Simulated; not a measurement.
A first try at a ladder of methods at one geometry of C2H8SSi, SMILES CC[SiH2]S, using the program through its Python package.

Run as a notebook:

```python
import dft as az
```

```python
system = (
    az.Crystal.molecule()
    .atom('C', [-0.1488, 1.6722, 0.0221])
    .atom('C', [-0.5568, 0.2528, 0.2521])
    .atom('Si', [0.7857, -0.9659, -0.0816])
    .atom('S', [0.1598, -2.9337, 0.3197])
    .atom('H', [0.6297, 2.0331, 0.637])
    .atom('H', [0.0987, 1.905, -1.0317])
    .atom('H', [-1.034, 2.3579, 0.2279])
    .atom('H', [-0.8484, 0.1656, 1.2849])
    .atom('H', [-1.4073, 0.0157, -0.3368])
    .atom('H', [1.2453, -0.9034, -1.4644])
    .atom('H', [1.9684, -0.6982, 0.8379])
    .atom('H', [-0.8153, -2.9563, -0.6331])
)
```

```python
base = system.calculation().basis(gaussian='cc-pVDZ').basis(500)
```

```python
methods = ['mp2', 'ccsd', 'ccsd_t']
reports = [base.correlation(m).run(threads=1, pin='off').report for m in methods]
print(f'Hartree-Fock reference {reports[0]["reference_energy_ev"] / 27.211386246:.6f} Ha')
best = reports[-1]['free_energy_ev'] - reports[-1]['reference_energy_ev']
for method, each in zip(methods, reports):
    gained = each['free_energy_ev'] - each['reference_energy_ev']
    print(f'{method:8s} total {each["free_energy_ev"] / 27.211386246:.6f} Ha  correlation {gained:9.4f} eV  ({100 * gained / best:.1f} % of the last)')
```

    Traceback (most recent call last):
      File "<cell 4>", line 2, in <module>
        reports = [base.correlation(m).run(threads=1, pin='off').report for m in methods]
                   ~~~~~~~~~~~~~~~~~~~~~~~^^^^^^^^^^^^^^^^^^^^^^
      ...
    dft.RefusalError: invalid value for `basis.gaussian`: such a run doesn't read basis.ecutwfc; remove what it names

Why does it end like this?

The fault: a plane-wave cutoff beside a Gaussian basis. The change:

```diff
--- before
+++ after
@@
 # %%
-base = system.calculation().basis(gaussian='cc-pVDZ').basis(500)
+base = system.calculation().basis(gaussian='cc-pVDZ')
```

The cells in order, each with its output:

(earlier cells as before)

```python
base = system.calculation().basis(gaussian='cc-pVDZ')
```

```python
methods = ['mp2', 'ccsd', 'ccsd_t']
reports = [base.correlation(m).run(threads=1, pin='off').report for m in methods]
print(f'Hartree-Fock reference {reports[0]["reference_energy_ev"] / 27.211386246:.6f} Ha')
best = reports[-1]['free_energy_ev'] - reports[-1]['reference_energy_ev']
for method, each in zip(methods, reports):
    gained = each['free_energy_ev'] - each['reference_energy_ev']
    print(f'{method:8s} total {each["free_energy_ev"] / 27.211386246:.6f} Ha  correlation {gained:9.4f} eV  ({100 * gained / best:.1f} % of the last)')
```

    Hartree-Fock reference -766.885327 Ha
    mp2      total -767.413347 Ha  correlation  -14.3682 eV  (86.7 % of the last)
    ccsd     total -767.477963 Ha  correlation  -16.1264 eV  (97.3 % of the last)
    ccsd_t   total -767.494176 Ha  correlation  -16.5676 eV  (100.0 % of the last)

Total energies depend on the basis set; only differences at equal settings carry meaning. The geometry is a force-field or estimated start, not a minimum of this method, and the basis set is short of its limit. A lower total doesn't mark the better method: functionals have no common bound, and MP2 and coupled cluster aren't variational. Inner cores stay frozen, so this is valence correlation. For Al to Cl the sets with a tight d function, cc-pV(X+d)Z, are usual. The whole script took 14 s on 1 thread of Intel(R) Xeon(R) 6975P-C (Granite Rapids), with other jobs on the host, peak memory 0.49 GiB.

(Lines on the test bed's own set-up are left out of the output.)
